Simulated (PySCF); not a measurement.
# C2DyO4 (Dy(ox)+): the cost of one run

The runs use PySCF 2.14.0; PBE0, Dy lcecp-1-SVP with ECP55, O def2-SVP, C def2-SVP; scalar-relativistic core potentials, no spin–orbit coupling.

## (1) The system as given

7 atoms, charge 1, spin multiplicity 1.

Bond lengths: Dy1–O2 2.448 Å, Dy1–O3 2.448 Å, O2–C4 1.275 Å, O3–C5 1.275 Å, C4–C5 1.560 Å, C4–O6 1.239 Å, C5–O7 1.239 Å. Angles: O2–Dy1–O3 65.8°, Dy1–O2–C4 121.5°, Dy1–O3–C5 121.5°, O2–C4–C5 115.6°, O2–C4–O6 127.0°, C5–C4–O6 117.4°, O3–C5–C4 115.6°, O3–C5–O7 127.0°, C4–C5–O7 117.4°.

Coordinates:

```xyz
7
charge 1, multiplicity 1
Dy    0.0000    0.0000    0.0000
O     1.3300    0.0000    2.0546
O    -1.3300    0.0000    2.0546
C     0.7800    0.0000    3.2046
C    -0.7800    0.0000    3.2046
O     1.3500    0.0000    4.3046
O    -1.3500    0.0000    4.3046
```

Formal oxidation states: Dy +3. Ligands: ox is oxalate. Each metal's 9 4f electrons lie in its core potential, so multiplicities, spins and levels count the valence alone.

## (2) SCF at the start, singlet

Contents of run.py (the lines that set the calculation):

```python
mol = gto.M(atom='''
Dy     0.00000     0.00000     0.00000
O      1.33000     0.00000     2.05460
O     -1.33000     0.00000     2.05460
C      0.78000     0.00000     3.20460
C     -0.78000     0.00000     3.20460
O      1.35000     0.00000     4.30460
O     -1.35000     0.00000     4.30460''',
    basis={'Dy': 'lcecp-1-SVP', 'O': 'def2-SVP', 'C': 'def2-SVP'},
    ecp={'Dy': 'lcecp-1-SVP'},
    charge=1, spin=0)
mf = dft.RKS(mol, xc='PBE0')
mf.grids.atom_grid = (50, 194)  # f atoms: unpruned, at least (60, 302)
mf = mf.density_fit()  # fitting sets: Dy AutoAux, O def2-universal-JKFIT, C def2-universal-JKFIT
mf.conv_tol = 1e-08; mf.max_cycle = 55
mf.kernel(dm0)  # dm0: free metal ions and neutral atoms
```

On the command line:

```bash
$ OMP_NUM_THREADS=2 python run.py
```

What time and memory should one allow on 2 threads of Intel Xeon Platinum 8488C (Sapphire Rapids), shared host?

About 4.7 s, with a peak of 0.61 GiB.
